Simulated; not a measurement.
# Si2O3: one candidate structure, part 2 of 3

Aim: relax Si2O3 from this start, A-type sesquioxide type (P-3m1, No. 164), and see where it ends.

DFT PBE, scalar-relativistic, plane waves, PAW.

### Step 3. Rough relaxation on the coarse mesh

Edit input.yaml of step 2 so:

```diff
@@ -24 +24,6 @@
   eigenvalues: true
+relax:
+  adjacent_minimum: "off"
+  f_tol: 0.04
+  max_steps: 70
+  cell: { stress_tol: 0.4 }
```

Command:

```bash
$ dft run input.yaml --threads 1 --pin off --max-ram 2560MiB --backend cpu --events-out ev --progress --plain --runs-dir out
```

The program printed:

```text
Warning: RAYON_NUM_THREADS=1 ignored (pool sized by the plan → 1); use --threads N
Engine: dft, x86_64-unknown-linux-gnu
Pseudopotentials: kind: paw
Pseudopotential: Si, paw, valence charge 4, recommended cutoff 420 eV (normal), Si.paw
Pseudopotential: O, paw, valence charge 6, recommended cutoff 420 eV (normal), O.paw
Functional definition: PBE
  parameter kappa = 0.804
  parameter beta = 0.06672455060314922
  exchange = pbe_x(kappa = kappa, mu = beta*pi^2/3)
  correlation = pbe_c(beta = beta)
Crystal: 5 atoms, lattice volume = 51.257 Å³
Basis set: ecut = 420 eV, 977 PW (Γ), exchange–correlation on 48×48×72 points (8 copies of the dense FFT grid, shifted against one another)
Bands: 18, of which v1, the nominal top of the filled ones, is band 13 counted from 1 (12 counted from 0)
Symmetry: 12 space group operations
Space group: P-3m1 (ITA 164), of the structure as read, at distance tolerance 3.7e-5 Å
k-points: 24 of 144
Non-local potential: Si, projectors of the file, l = 0: 2, l = 1: 2, l = 2: 2
Non-local potential: O, projectors of the file, l = 0: 2, l = 1: 2, l = 2: 1
PAW form: soft (Blöchl's): semilocal exchange-correlation on the pseudo side does not see the compensation charge
PAW one-centre angular grid: Si, 110 points (default); XC on 64 Gauss nodes
PAW one-centre angular grid: O, 110 points (default); XC on 64 Gauss nodes
Initial density: superposition of atomic densities (neutral atoms: chi_scale 0, normalization atom), corrected by the library's trained network
Initial wavefunctions: pseudopotential atomic-orbital guess
Functional: x = pbe(κ = 0.804, μ = 0.2195149727645171), c = pbe(β = 0.06672455060314922)
SCF iter   1: F=—  HF=-2971.502959 eV  |F-HF|=—  |Δ(HF+E_count)|=         —  Δρ=1.18e-2  dr2=7.68e-2  ethr=1.77e-3  ⟨swp⟩=5.4  Hψ=2288  notcnv=0
preconditioner: auto → none  [insulator: Δε(μ)=0.253 eV  Ē_g=12.945 eV  σ=0.100 eV  W_gap=0.56  n_scr=10 (ndim 8)  ℏωp=26.4 eV  f_vac=0.000  D(μ)=0.86/eV (n_scr^D=2)  ε∞_Penn≈5.2]
SCF iter   2: F=—  HF=-2971.484721 eV  |F-HF|=—  |Δ(HF+E_count)|=   1.82e-2  Δρ=3.20e-3  dr2=2.87e-3  ethr=2.95e-4  ⟨swp⟩=2.5  Hψ=873  notcnv=0  defer=11
SCF iter   3: F=—  HF=-2971.484527 eV  |F-HF|=—  |Δ(HF+E_count)|=   1.94e-4  Δρ=1.34e-3  dr2=3.92e-4  ethr=1.10e-5  ⟨swp⟩=2.1  Hψ=648  notcnv=0  defer=11
SCF iter   4: F=—  HF=-2971.484687 eV  |F-HF|=—  |Δ(HF+E_count)|=   1.61e-4  Δρ=2.78e-4  dr2=1.31e-5  ethr=1.51e-6  ⟨swp⟩=2.5  Hψ=661  notcnv=0  defer=11
SCF iter   5: F=—  HF=-2971.484620 eV  |F-HF|=—  |Δ(HF+E_count)|=   6.79e-5  Δρ=4.87e-5  dr2=4.59e-7  ethr=5.04e-8  ⟨swp⟩=2.0  Hψ=671  notcnv=0  defer=11
SCF iter   6: F=-2971.484621 eV  HF=-2971.484621 eV  |F-HF|=3.09e-8  |Δ(HF+E_count)|=   1.30e-6  Δρ=6.50e-6  dr2=1.26e-8  ethr=3.85e-10  ⟨swp⟩=8.4  Hψ=2160  notcnv=0
SCF 1 converged in 6 iterations: F = -2971.484621 eV  dr2 = 1.26e-8
relax step   1: F+E_penalty+E_count = -2971.48462093 eV  Δ(F+E_penalty+E_count) = +0.000e0 eV  max|allowed force component| = 6.772e-1 eV/Å  Δτ_max = 0.0000 Å  P = -11.867 GPa  Ω = 51.257 Å³  (6 SCF iters, dr2 threshold 1.00e-7 eV, accepted)
Crystal: 5 atoms, lattice volume = 49.331 Å³
Basis set: ecut = 420 eV, 989 PW (Γ), exchange–correlation on 48×48×72 points (8 copies of the dense FFT grid, shifted against one another)
Initial density: handed on by an earlier stage of this run
Initial wavefunctions: those handed on with the density
iter 1 solved again at ethr=7.27e-5 eV; its pass at ethr=3.10e-3 eV (dr2=1.89e-2 eV) is discarded
SCF iter   1: F=—  HF=-2971.644356 eV  |F-HF|=—  |Δ(HF+E_count)|=         —  Δρ=7.69e-3  dr2=2.01e-2  ethr=7.27e-5  ⟨swp⟩=1.0  Hψ=2698  notcnv=0
preconditioner: auto → none  [insulator: Δε(μ)=0.193 eV  Ē_g=13.453 eV  σ=0.100 eV  W_gap=0.54  n_scr=10 (ndim 8)  ℏωp=27.0 eV  f_vac=0.000  D(μ)=0.90/eV (n_scr^D=2)  ε∞_Penn≈5.0]
SCF iter   2: F=—  HF=-2971.639776 eV  |F-HF|=—  |Δ(HF+E_count)|=   4.58e-3  Δρ=2.56e-3  dr2=1.79e-3  ethr=7.27e-5  ⟨swp⟩=2.6  Hψ=757  notcnv=0
SCF iter   3: F=—  HF=-2971.639798 eV  |F-HF|=—  |Δ(HF+E_count)|=   2.18e-5  Δρ=6.09e-4  dr2=9.51e-5  ethr=6.89e-6  ⟨swp⟩=2.0  Hψ=739  notcnv=0
SCF iter   4: F=—  HF=-2971.639760 eV  |F-HF|=—  |Δ(HF+E_count)|=   3.77e-5  Δρ=1.23e-4  dr2=7.57e-6  ethr=3.66e-7  ⟨swp⟩=2.5  Hψ=728  notcnv=0
iter 5 did not close the SCF: its close was put off for the readings that it lacked (scf_convergence_deferred on its scf_iter line)
SCF iter   5: F=-2971.639760 eV  HF=-2971.639760 eV  |F-HF|=9.41e-8  |Δ(HF+E_count)|=   5.71e-7  Δρ=3.60e-5  dr2=4.45e-7  ethr=2.91e-8  ⟨swp⟩=2.0  Hψ=661  notcnv=0
SCF iter   6: F=-2971.639760 eV  HF=-2971.639760 eV  |F-HF|=1.53e-8  |Δ(HF+E_count)|=   5.98e-8  Δρ=8.36e-6  dr2=1.28e-8  ethr=1.71e-9  ⟨swp⟩=2.8  Hψ=1562  notcnv=0
SCF 2 converged in 6 iterations: F = -2971.639760 eV  dr2 = 1.28e-8
relax step   2: F+E_penalty+E_count = -2971.63975981 eV  Δ(F+E_penalty+E_count) = -1.551e-1 eV  max|allowed force component| = 4.682e-1 eV/Å  Δτ_max = 0.0605 Å  P = -5.507 GPa  Ω = 49.331 Å³  energy of the carried Pulay correction = +8.440e-3 eV  (6 SCF iters, dr2 threshold 5.00e-7 eV, accepted)
Crystal: 5 atoms, lattice volume = 47.571 Å³
Basis set: ecut = 420 eV, 941 PW (Γ), exchange–correlation on 48×48×72 points (8 copies of the dense FFT grid, shifted against one another)
iter 1 solved again at ethr=5.21e-5 eV; its pass at ethr=3.10e-3 eV (dr2=1.35e-2 eV) is discarded
SCF iter   1: F=—  HF=-2971.692898 eV  |F-HF|=—  |Δ(HF+E_count)|=         —  Δρ=5.41e-3  dr2=1.44e-2  ethr=5.21e-5  ⟨swp⟩=1.0  Hψ=2484  notcnv=0
preconditioner: auto → none  [insulator: Δε(μ)=0.140 eV  Ē_g=13.810 eV  σ=0.100 eV  W_gap=0.57  n_scr=10 (ndim 8)  ℏωp=27.5 eV  f_vac=0.000  D(μ)=0.66/eV (n_scr^D=2)  ε∞_Penn≈5.0]
SCF iter   2: F=—  HF=-2971.688890 eV  |F-HF|=—  |Δ(HF+E_count)|=   4.01e-3  Δρ=1.48e-3  dr2=6.91e-4  ethr=5.21e-5  ⟨swp⟩=2.0  Hψ=667  notcnv=0
SCF iter   3: F=—  HF=-2971.688858 eV  |F-HF|=—  |Δ(HF+E_count)|=   3.17e-5  Δρ=5.65e-4  dr2=8.26e-5  ethr=2.66e-6  ⟨swp⟩=2.8  Hψ=709  notcnv=0
SCF iter   4: F=—  HF=-2971.688739 eV  |F-HF|=—  |Δ(HF+E_count)|=   1.18e-4  Δρ=1.52e-4  dr2=6.49e-6  ethr=3.18e-7  ⟨swp⟩=2.2  Hψ=731  notcnv=0
iter 5 did not close the SCF: its close was put off for the readings that it lacked (scf_convergence_deferred on its scf_iter line)
SCF iter   5: F=-2971.688742 eV  HF=-2971.688742 eV  |F-HF|=5.83e-8  |Δ(HF+E_count)|=   2.54e-6  Δρ=1.87e-5  dr2=6.47e-8  ethr=2.50e-8  ⟨swp⟩=2.8  Hψ=745  notcnv=0
SCF iter   6: F=-2971.688742 eV  HF=-2971.688742 eV  |F-HF|=1.95e-9  |Δ(HF+E_count)|=   6.44e-8  Δρ=3.18e-6  dr2=1.78e-9  ethr=2.49e-10  ⟨swp⟩=2.0  Hψ=1461  notcnv=0
SCF 3 converged in 6 iterations: F = -2971.688742 eV  dr2 = 1.78e-9
relax step   3: F+E_penalty+E_count = -2971.68874209 eV  Δ(F+E_penalty+E_count) = -4.898e-2 eV  max|allowed force component| = 5.857e-2 eV/Å  Δτ_max = 0.0236 Å  P = +0.103 GPa  Ω = 47.571 Å³  energy of the carried Pulay correction = +1.644e-2 eV  (6 SCF iters, dr2 threshold 5.00e-7 eV, accepted)
[... from here on, the SCF cycles and remarks between the steps are left out ...]
relax step   4: F+E_penalty+E_count = -2971.68880606 eV  Δ(F+E_penalty+E_count) = -6.397e-5 eV  max|allowed force component| = 2.924e-2 eV/Å  Δτ_max = 0.0032 Å  P = +0.028 GPa  Ω = 47.642 Å³  energy of the carried Pulay correction = +1.611e-2 eV  (6 SCF iters, dr2 threshold 5.00e-7 eV, accepted)
relax step   5: F+E_penalty+E_count = -2971.67901474 eV  Δ(F+E_penalty+E_count) = +9.791e-3 eV  max|allowed force component| = 3.025e-2 eV/Å  Δτ_max = 0.0000 Å  P = -0.390 GPa  Ω = 47.642 Å³  stress off target by 5.81e-1 GPa  SCF on the basis re-selected at this cell (its energy is not comparable with the rows above)  (6 SCF iters)
relax step   6: F+E_penalty+E_count = -2971.67998940 eV  Δ(F+E_penalty+E_count) = -9.747e-4 eV  max|allowed force component| = 4.651e-2 eV/Å  Δτ_max = 0.0011 Å  P = +0.086 GPa  Ω = 47.520 Å³  energy of the carried Pulay correction = +5.498e-4 eV  (6 SCF iters, dr2 threshold 5.00e-7 eV, accepted)
relax step   7: F+E_penalty+E_count = -2971.68095511 eV  Δ(F+E_penalty+E_count) = -9.657e-4 eV  max|allowed force component| = 5.830e-2 eV/Å  Δτ_max = 0.0027 Å  P = +0.425 GPa  Ω = 47.438 Å³  energy of the carried Pulay correction = +8.970e-4 eV  (6 SCF iters, dr2 threshold 1.35e-7 eV, accepted)
relax step   8: F+E_penalty+E_count = -2971.69049340 eV  Δ(F+E_penalty+E_count) = -9.538e-3 eV  max|allowed force component| = 1.855e-1 eV/Å  Δτ_max = 0.0242 Å  P = +2.873 GPa  Ω = 46.991 Å³  energy of the carried Pulay correction = +2.640e-3 eV  (6 SCF iters, dr2 threshold 5.00e-7 eV, accepted)
relax step   9: F+E_penalty+E_count = -2971.73753691 eV  Δ(F+E_penalty+E_count) = -4.704e-2 eV  max|allowed force component| = 4.776e-1 eV/Å  Δτ_max = 0.0441 Å  P = +8.519 GPa  Ω = 46.252 Å³  energy of the carried Pulay correction = +5.330e-3 eV  (6 SCF iters, dr2 threshold 5.00e-7 eV, accepted)
relax step  10: F+E_penalty+E_count = -2971.86344490 eV  Δ(F+E_penalty+E_count) = -1.259e-1 eV  max|allowed force component| = 4.830e-1 eV/Å  Δτ_max = 0.0428 Å  P = +10.022 GPa  Ω = 46.493 Å³  energy of the carried Pulay correction = +3.839e-3 eV  (6 SCF iters, dr2 threshold 5.00e-7 eV, accepted)
relax step  11: F+E_penalty+E_count = -2972.02370372 eV  Δ(F+E_penalty+E_count) = -1.603e-1 eV  max|allowed force component| = 1.868e-1 eV/Å  Δτ_max = 0.0697 Å  P = +4.457 GPa  Ω = 48.476 Å³  energy of the carried Pulay correction = -5.600e-3 eV  (6 SCF iters, dr2 threshold 5.00e-7 eV, accepted)
relax step  12: F+E_penalty+E_count = -2972.03733605 eV  Δ(F+E_penalty+E_count) = -1.363e-2 eV  max|allowed force component| = 2.752e-1 eV/Å  Δτ_max = 0.0268 Å  P = -1.415 GPa  Ω = 50.195 Å³  energy of the carried Pulay correction = -1.469e-2 eV  (6 SCF iters, dr2 threshold 5.00e-7 eV, accepted)
relax step  13: F+E_penalty+E_count = -2971.93460479 eV  Δ(F+E_penalty+E_count) = +1.027e-1 eV  max|allowed force component| = 1.607e-1 eV/Å  Δτ_max = 0.0179 Å  P = -5.632 GPa  Ω = 51.016 Å³  energy of the carried Pulay correction = -1.869e-2 eV  (6 SCF iters, dr2 threshold 5.00e-7 eV, rejected (line search))
relax step  14: F+E_penalty+E_count = -2972.02707062 eV  Δ(F+E_penalty+E_count) = +1.027e-2 eV  max|allowed force component| = 3.549e-1 eV/Å  Δτ_max = 0.0472 Å  P = +4.580 GPa  Ω = 49.226 Å³  energy of the carried Pulay correction = -9.489e-3 eV  (8 SCF iters, rejected (line search))
relax step  15: F+E_penalty+E_count = -2972.04547607 eV  Δ(F+E_penalty+E_count) = -8.140e-3 eV  max|allowed force component| = 1.045e-1 eV/Å  Δτ_max = 0.0195 Å  P = -0.118 GPa  Ω = 50.093 Å³  energy of the carried Pulay correction = -1.408e-2 eV  (8 SCF iters, accepted)
relax step  16: F+E_penalty+E_count = -2972.04635177 eV  Δ(F+E_penalty+E_count) = -8.757e-4 eV  max|allowed force component| = 1.707e-3 eV/Å  Δτ_max = 0.0051 Å  P = -0.025 GPa  Ω = 50.054 Å³  energy of the carried Pulay correction = -1.387e-2 eV  (6 SCF iters, dr2 threshold 5.00e-7 eV, accepted)
relax step  17: F+E_penalty+E_count = -2972.25065020 eV  Δ(F+E_penalty+E_count) = -2.043e-1 eV  max|allowed force component| = 5.441e-3 eV/Å  Δτ_max = 0.0000 Å  P = +3.872 GPa  Ω = 50.054 Å³  stress off target by 1.04e1 GPa  SCF on the basis re-selected at this cell (its energy is not comparable with the rows above)  (6 SCF iters)
relax step  18: F+E_penalty+E_count = -2972.32766053 eV  Δ(F+E_penalty+E_count) = -7.701e-2 eV  max|allowed force component| = 2.675e-2 eV/Å  Δτ_max = 0.0215 Å  P = +3.043 GPa  Ω = 51.130 Å³  energy of the carried Pulay correction = -5.825e-3 eV  (6 SCF iters, dr2 threshold 5.00e-7 eV, accepted)
relax step  19: F+E_penalty+E_count = -2972.38156660 eV  Δ(F+E_penalty+E_count) = -5.391e-2 eV  max|allowed force component| = 3.942e-2 eV/Å  Δτ_max = 0.0416 Å  P = +1.290 GPa  Ω = 52.942 Å³  energy of the carried Pulay correction = -1.763e-2 eV  (6 SCF iters, dr2 threshold 5.00e-7 eV, accepted)
relax step  20: F+E_penalty+E_count = -2972.38641582 eV  Δ(F+E_penalty+E_count) = -4.849e-3 eV  max|allowed force component| = 2.199e-2 eV/Å  Δτ_max = 0.0270 Å  P = +0.228 GPa  Ω = 54.217 Å³  energy of the carried Pulay correction = -2.794e-2 eV  (5 SCF iters, dr2 threshold 5.00e-7 eV, accepted)
relax step  21: F+E_penalty+E_count = -2972.44743074 eV  Δ(F+E_penalty+E_count) = -6.101e-2 eV  max|allowed force component| = 2.321e-2 eV/Å  Δτ_max = 0.0000 Å  P = +1.025 GPa  Ω = 54.217 Å³  stress off target by 2.60e0 GPa  SCF on the basis re-selected at this cell (its energy is not comparable with the rows above)  (6 SCF iters)
relax step  22: F+E_penalty+E_count = -2972.46175368 eV  Δ(F+E_penalty+E_count) = -1.432e-2 eV  max|allowed force component| = 3.213e-2 eV/Å  Δτ_max = 0.0412 Å  P = +0.407 GPa  Ω = 55.833 Å³  energy of the carried Pulay correction = -7.953e-3 eV  (6 SCF iters, dr2 threshold 5.00e-7 eV, accepted)
relax step  23: F+E_penalty+E_count = -2972.45983611 eV  Δ(F+E_penalty+E_count) = +1.918e-3 eV  max|allowed force component| = 2.908e-2 eV/Å  Δτ_max = 0.0342 Å  P = +0.081 GPa  Ω = 57.107 Å³  energy of the carried Pulay correction = -1.552e-2 eV  (5 SCF iters, dr2 threshold 5.00e-7 eV, accepted)
relax step  24: F+E_penalty+E_count = -2972.48231938 eV  Δ(F+E_penalty+E_count) = -2.248e-2 eV  max|allowed force component| = 2.975e-2 eV/Å  Δτ_max = 0.0000 Å  P = +0.320 GPa  Ω = 57.107 Å³  stress off target by 1.03e0 GPa  SCF on the basis re-selected at this cell (its energy is not comparable with the rows above)  (6 SCF iters)
relax step  25: F+E_penalty+E_count = -2972.48319652 eV  Δ(F+E_penalty+E_count) = -8.771e-4 eV  max|allowed force component| = 1.054e-2 eV/Å  Δτ_max = 0.0268 Å  P = +0.387 GPa  Ω = 58.163 Å³  energy of the carried Pulay correction = -4.804e-3 eV  (5 SCF iters, dr2 threshold 5.00e-7 eV, accepted)
relax step  26: F+E_penalty+E_count = -2972.47931813 eV  Δ(F+E_penalty+E_count) = +3.878e-3 eV  max|allowed force component| = 1.358e-2 eV/Å  Δτ_max = 0.0262 Å  P = +0.069 GPa  Ω = 59.193 Å³  energy of the carried Pulay correction = -1.002e-2 eV  (7 SCF iters, accepted)
relax step  27: F+E_penalty+E_count = -2972.49250478 eV  Δ(F+E_penalty+E_count) = -1.319e-2 eV  max|allowed force component| = 1.168e-2 eV/Å  Δτ_max = 0.0000 Å  P = +0.193 GPa  Ω = 59.193 Å³  stress off target by 6.48e-1 GPa  SCF on the basis re-selected at this cell (its energy is not comparable with the rows above)  (6 SCF iters)
relax step  28: F+E_penalty+E_count = -2972.49047034 eV  Δ(F+E_penalty+E_count) = +2.034e-3 eV  max|allowed force component| = 1.813e-2 eV/Å  Δτ_max = 0.0214 Å  P = +0.101 GPa  Ω = 60.161 Å³  energy of the carried Pulay correction = -4.154e-3 eV  (5 SCF iters, dr2 threshold 5.00e-7 eV, accepted)
relax step  29: F+E_penalty+E_count = -2972.48845216 eV  Δ(F+E_penalty+E_count) = +2.018e-3 eV  max|allowed force component| = 2.867e-3 eV/Å  Δτ_max = 0.0118 Å  P = +0.039 GPa  Ω = 60.644 Å³  energy of the carried Pulay correction = -6.395e-3 eV  (6 SCF iters, accepted)
iter 1 solved again at ethr=4.03e-7 eV; its pass at ethr=3.10e-3 eV (dr2=1.05e-4 eV) is discarded
SCF iter   1: F=—  HF=-2972.495688 eV  |F-HF|=—  |Δ(HF+E_count)|=         —  Δρ=3.23e-4  dr2=7.99e-6  ethr=4.03e-7  ⟨swp⟩=3.4  Hψ=3822  notcnv=0
preconditioner: auto → LDOS  [metal: Δε(μ)=0.079 eV  Ē_g=14.038 eV  σ=0.100 eV  W_gap=0.42  n_scr=4 (ndim 8)  ℏωp=24.3 eV  f_vac=0.143  D(μ)=1.98/eV (n_scr^D=10)  β→1.0]
SCF iter   2: F=—  HF=-2972.495949 eV  |F-HF|=—  |Δ(HF+E_count)|=   2.61e-4  Δρ=8.74e-5  dr2=2.95e-6  ethr=3.07e-8  ⟨swp⟩=2.0  Hψ=748  notcnv=0
SCF iter   3: F=—  HF=-2972.495949 eV  |F-HF|=—  |Δ(HF+E_count)|=   1.60e-7  Δρ=1.74e-5  dr2=6.64e-8  ethr=1.13e-8  ⟨swp⟩=2.1  Hψ=666  notcnv=0
SCF iter   4: F=—  HF=-2972.495950 eV  |F-HF|=—  |Δ(HF+E_count)|=   1.38e-7  Δρ=4.99e-6  dr2=1.48e-8  ethr=2.55e-10  ⟨swp⟩=2.2  Hψ=721  notcnv=0
SCF iter   5: F=—  HF=-2972.495949 eV  |F-HF|=—  |Δ(HF+E_count)|=  8.55e-10  Δρ=2.68e-6  dr2=3.41e-9  ethr=5.71e-11  ⟨swp⟩=2.8  Hψ=718  notcnv=0
SCF iter   6: F=-2972.495949 eV  HF=-2972.495949 eV  |F-HF|=9.64e-11  |Δ(HF+E_count)|=  1.76e-10  Δρ=5.57e-7  dr2=1.59e-10  ethr=1.23e-11  ⟨swp⟩=5.8  Hψ=1879  notcnv=0
SCF 30 converged in 6 iterations: F = -2972.495949 eV  dr2 = 1.59e-10
relax step  30: F+E_penalty+E_count = -2972.49594950 eV  Δ(F+E_penalty+E_count) = -7.497e-3 eV  max|allowed force component| = 3.092e-3 eV/Å  Δτ_max = 0.0000 Å  P = +0.098 GPa  Ω = 60.644 Å³  stress off target by 2.95e-1 GPa  SCF on the basis re-selected at this cell (its energy is not comparable with the rows above)  (6 SCF iters)
basis re-selected at this cell: Δ(F+E_penalty+E_count) = -7.497e-3 eV, ΔP = +0.059 GPa vs the last step (what re-selecting the basis moved, of the pressure what is left beyond the Pulay correction that the steps carried, after the strain that the cell walked since its last selection, with what the two solves' SCF thresholds leave and, on support functions, any second-order correction that the steps lacked; it is no measure of the basis error at this ecutwfc). This SCF's stress stands 2.95e-1 GPa from its target on what of the cell is left free (relax.cell.stress_tol is 4.00e-1 GPa) and its largest allowed force component is 3.09e-3 eV/Å (relax.f_tol is 4.00e-2 eV/Å): within both
SCF converged after 6 iterations
Free energy (F): -2972.495949 eV
Harris-Foulkes:  -2972.495949 eV  (|F-HF|=9.64e-11)
Internal energy: -2972.486043 eV  (E = F + TS)
E sigma→0 (E₀):  -2972.490996 eV
Entropy (-TS):   -0.009907 eV (-1.981 meV/atom)
Fermi energy:    8.775606 eV
--- Per-component energies (eV) ---
  E_band       = -48.715655
  E_kinetic    = 609.075548
  E_local      = -1617.957925  (includes V_loc(G=0)·N_el)
  E_nonlocal   = 193.246183
  E_hartree    = 627.074824
  E_xc         = -333.314219
  E_vxc        = -378.094322  (∫ρ·V_xc dr)
  E_paw        = -1496.754744  (= ΣΔE_a)
  E_vpaw       = -109.142384  (= ΣTr[D̂ρ^β])
  E_aug_tail   = 0.007140  (compensation charges beyond the density's cutoff)
  E_ewald      = -953.862849
  E_smearing   = -0.009907  (= −TS)
  E_closure    = 0.000000  (closes the sum)
  Σ components = -2972.495949   (vs F -2972.495949, Δ=0.00e0)
--- Forces (eV/Å), atoms counted from 1 ---
  atom   1  Si     0.00000000     0.00000000     0.00309236
  atom   2  Si    -0.00000000    -0.00000000    -0.00309236
  atom   3  O     -0.00000000     0.00000000     0.00000000
  atom   4  O     -0.00000000     0.00000000    -0.00201576
  atom   5  O      0.00000000    -0.00000000     0.00201576
  max |Σ_I F_I| component: 1.85e-17 eV/Å
--- Stress (GPa, compression-positive) ---
        0.000102       0.000000       0.000000
        0.000000       0.000102       0.000000
        0.000000       0.000000       0.295228
  P = ⅓ Tr σ = 0.0985 GPa (0.985 kbar)
--- Band table (eV; the first three rows and the last of 24) ---
  k-point 0: bands = ["-14.7825", "-14.1144", "-12.4589", "-1.5385", "0.9198", "1.8775", "1.8775", "1.9099", "1.9099", "3.2230", "3.2230", "3.6900", "5.8182", "8.1200", "9.2072", "13.4804", "13.4804", "13.6840"]
  k-point 1: bands = ["-14.7770", "-14.1244", "-12.4531", "-1.5754", "1.0376", "1.8747", "1.8747", "1.9132", "1.9132", "3.2228", "3.2228", "3.4902", "6.0252", "8.0087", "9.2227", "13.4042", "13.4753", "13.4753"]
  k-point 2: bands = ["-14.7714", "-14.1345", "-12.4474", "-1.6101", "1.1655", "1.8724", "1.8724", "1.9161", "1.9161", "3.2226", "3.2226", "3.2964", "6.2308", "7.8833", "9.2365", "13.2810", "13.4702", "13.4702"]
  k-point 23: bands = ["-12.9461", "-12.9461", "-12.2123", "-2.5548", "-2.5548", "-1.6688", "-0.5365", "0.2412", "0.2412", "2.6590", "2.9145", "2.9145", "9.6300", "9.6300", "12.5659", "13.6161", "13.6161", "14.4101"]
--- Relaxed structure (24 steps of the walk, 22 accepted, 6 SCFs on fresh bases) ---
  F+E_penalty+E_count = -2972.49594950 eV   max|allowed force component| = 3.092e-3 eV/Å   (the final SCF, on the basis selected at the relaxed cell)
  cell:  # Å, volume = 60.6441 Å³
    - [3.011117806170339, 2.5845460714970835e-11, 2.3107323079727315e-17]
    - [-1.5055589031075525, 2.607704513918258, 2.3107323079040744e-17]
    - [3.595124123806085e-17, 6.226937641948768e-17, 7.723287129656322]
  atoms:
    - { symbol: Si, position: [0.3333333333333334, 0.6666666666666667, 0.17541783396961316] }
    - { symbol: Si, position: [0.6666666666666669, 0.33333333333333337, 0.8245821660303871] }
    - { symbol: O, position: [8.166339566736819e-35, -5.9793783200532955e-34, -6.133175425345615e-19] }
    - { symbol: O, position: [0.3333333333333334, 0.6666666666666667, 0.7277766049647907] }
    - { symbol: O, position: [0.6666666666666669, 0.33333333333333337, 0.2722233950352095] }
```

Run time: 24 s. Hardware: 1 thread of Intel Xeon 6975P-C (Granite Rapids), shared host; peak memory 0.37 GiB.

The steps of the relaxation:

| step | E - E(step 1) (eV/cell) | largest force component (eV/Å) | pressure (GPa) | volume (Å³) |
| --- | --- | --- | --- | --- |
| 1 | 0.0000 | 0.6772 | -11.87 | 51.26 |
| 2 | -0.1551 | 0.4682 | -5.51 | 49.33 |
| 3 | -0.2041 | 0.0586 | 0.10 | 47.57 |
| 4 | -0.2042 | 0.0292 | 0.03 | 47.64 |
| 5 | -0.1944 | 0.0302 | -0.39 | 47.64 |
| 6 | -0.1954 | 0.0465 | 0.09 | 47.52 |
| 7 | -0.1963 | 0.0583 | 0.42 | 47.44 |
| 8 | -0.2059 | 0.1855 | 2.87 | 46.99 |
| 9 | -0.2529 | 0.4776 | 8.52 | 46.25 |
| 10 | -0.3788 | 0.4830 | 10.02 | 46.49 |
| 11 | -0.5391 | 0.1868 | 4.46 | 48.48 |
| 12 | -0.5527 | 0.2752 | -1.42 | 50.20 |
| 13 | -0.4500 | 0.1607 | -5.63 | 51.02 |
| 14 | -0.5424 | 0.3549 | 4.58 | 49.23 |
| 15 | -0.5609 | 0.1045 | -0.12 | 50.09 |
| 16 | -0.5617 | 0.0017 | -0.02 | 50.05 |
| 17 | -0.7660 | 0.0054 | 3.87 | 50.05 |
| 18 | -0.8430 | 0.0268 | 3.04 | 51.13 |
| 19 | -0.8969 | 0.0394 | 1.29 | 52.94 |
| 20 | -0.9018 | 0.0220 | 0.23 | 54.22 |
| 21 | -0.9628 | 0.0232 | 1.02 | 54.22 |
| 22 | -0.9771 | 0.0321 | 0.41 | 55.83 |
| 23 | -0.9752 | 0.0291 | 0.08 | 57.11 |
| 24 | -0.9977 | 0.0298 | 0.32 | 57.11 |
| 25 | -0.9986 | 0.0105 | 0.39 | 58.16 |
| 26 | -0.9947 | 0.0136 | 0.07 | 59.19 |
| 27 | -1.0079 | 0.0117 | 0.19 | 59.19 |
| 28 | -1.0058 | 0.0181 | 0.10 | 60.16 |
| 29 | -1.0038 | 0.0029 | 0.04 | 60.64 |
| 30 | -1.0113 | 0.0031 | 0.10 | 60.64 |

Step 1 is the start. Steps 5, 17, 21, 24, 27, 30 each repeat the geometry before them on a plane-wave basis chosen anew, so the energy can jump there without any move. Steps 13, 14 were tried and not accepted. The walk judges its steps with a correction for the finite basis (Pulay term) that this column leaves out, so accepted steps can climb here and lower ones be refused.

|  | before | after | change |
| --- | --- | --- | --- |
| a (Å) | 3.363 | 3.011 | -10.5 % |
| b (Å) | 3.363 | 3.011 | -10.5 % |
| c (Å) | 5.233 | 7.723 | +47.6 % |
| volume (Å³/atom) | 10.25 | 12.13 | +18.3 % |
| shortest distance (Å) | 2.025 | 1.892 | -6.6 % |
| space group (0.01 Å) | P-3m1 | P-3m1 | same |

The end holds layers, chains or molecules that no bond joins, and this functional has no dispersion term, so the space between them comes out too large.

The run keeps the 12 symmetry operations of the start, so it could not have lowered the symmetry.

(Continued in part 3 of 3.)
